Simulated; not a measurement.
# ScIn3N4: the band gap up the ladder of functionals

One table from this session's results is given with a row withheld; the runs are named, their logs left out.

The runs shown are made with an electronic-structure code. PAW datasets, plane waves. The cell comes from a prototype generator: it can be a known phase or a hypothetical one. Spin polarisation is off.

### The structure to begin with

The cell was relaxed beforehand with r2SCAN.

It is monoclinic, Pm (No. 6); a = 5.639 Å, b = 3.543 Å, c = 6.119 Å, β = 90.0° in the conventional setting, 15.28 Å³ an atom. Near In stand 4 N at 2.15–2.17 Å; near In stand 4 N at 2.15–2.18 Å; near In stand 4 N at 2.17 Å; near Sc stand 4 N at 2.10–2.11 Å; near N stand 1 Sc at 2.10 Å and 3 In at 2.17 Å.

Structure file:

```
CELL_PARAMETERS angstrom
5.63885 0.00000 -0.00143
0.00000 3.54319 0.00000
-0.00153 0.00000 6.11875
ATOMIC_POSITIONS crystal
In 0.00285 0.00000 0.66565
In 0.00183 0.50000 0.16880
In 0.50501 0.50000 0.83430
Sc 0.50504 0.00000 0.33128
N 0.61759 0.00000 0.65900
N 0.61538 0.50000 0.17389
N 0.12002 0.50000 0.83421
N 0.13228 0.00000 0.33289
```

Set-up of the first run:

Contents of input.yaml:

```yaml
crystal:
  lattice:
    - [5.6388460879, 0.0, -0.0014259799]
    - [0.0, 3.5431859203, 0.0]
    - [-0.0015268771, 0.0, 6.1187491397]
  atoms:
    - { symbol: In, position: [0.0028508211, 0.0, 0.6656507752] }
    - { symbol: In, position: [0.0018305308, 0.5, 0.1687973819] }
    - { symbol: In, position: [0.5050062468, 0.5, 0.83429811] }
    - { symbol: Sc, position: [0.5050366356, 0.0, 0.3312756815] }
    - { symbol: "N", position: [0.6175936688, 0.0, 0.6589956986] }
    - { symbol: "N", position: [0.6153764855, 0.5, 0.1738883079] }
    - { symbol: "N", position: [0.1200235641, 0.5, 0.8342052629] }
    - { symbol: "N", position: [0.1322820472, 0.0, 0.332888782] }
kpoints:
  mp_grid: { grid: [4, 8, 4] }
  band_path:
    path:
      - [0.0, 0.0, 0.0]
      - [-6.336176574624e-36, 0.5, 2.849105855614e-18]
      - [-4.566411796135e-20, 0.5, 0.5]
      - [-4.566411796135e-20, 2.778056652129e-35, 0.5]
      - [0.0, 0.0, 0.0]
      - [-0.5, -1.935855920551e-20, 0.5]
      - [-0.5, 0.5, 0.5]
      - [-6.336176574624e-36, 0.5, 2.849105855614e-18]
      - [-0.5, 0.5, -4.174005051572e-17]
      - [-0.5, -1.935855920551e-20, -4.459763383572e-17]
      - [0.0, 0.0, 0.0]
    npoints: 10
hamiltonian:
  xc: pbe
scf:
  occupations: { method: fermi_dirac, width: 0.02 }
  n_extra_bands: 6
output:
  forces: true
  stress: true
  eigenvalues: true
  write_density: true
  write_potential: true
  elf: true
  volumetric_format: npy
```

The run is started by

```console
> dft run input.yaml --threads 4 --pin off --max-ram 6451MiB --backend cpu --events-out ev --progress --plain --runs-dir out
```

Steps of the session up to this table: PBE bands along the symmetry lines; Single point with r2SCAN; Single point with HSE06; PBE+SOC; PBE0.

One of the session's tables, all rows but one given; the rest of the session is left out.

```
  level  gap (eV)
    PBE      0.75
 r2SCAN      1.04
  HSE06      1.69
PBE+SOC      0.75
   PBE0         ?
```

Q: Estimate the row for PBE0 from the others.

The run gave: gap (eV): 2.36. In the column «gap (eV)» it is the highest.

Meshes: PBE 4×8×4, r2SCAN 4×8×4, HSE06 4×4×2, PBE+SOC 4×8×4, PBE0 4×4×2

The gap runs from 0.75 eV (PBE) to 2.36 eV (PBE0). PBE reaches 44 % of the HSE06 value, and r2SCAN 62 %. PBE0 lies 0.67 eV above HSE06, which differs from it by screening the long-range exchange.

To keep in mind: Warnings in the runs' records: stress scf threshold loose, stress exchange threshold loose.

Timing: 5 timed runs behind this (inputs of 8 atoms) took 8.8 to 82 s of wall time each (median 40 s), on 4 threads of Intel Xeon Platinum 8488C (Sapphire Rapids). For example: PBE band structure, 8.8 s; r2SCAN single point, 13 s; HSE06 single point, 77 s; PBE0 single point, 82 s. Each time covers all that its run computed. The hosts were shared, so the times are rough. The program was a development build.
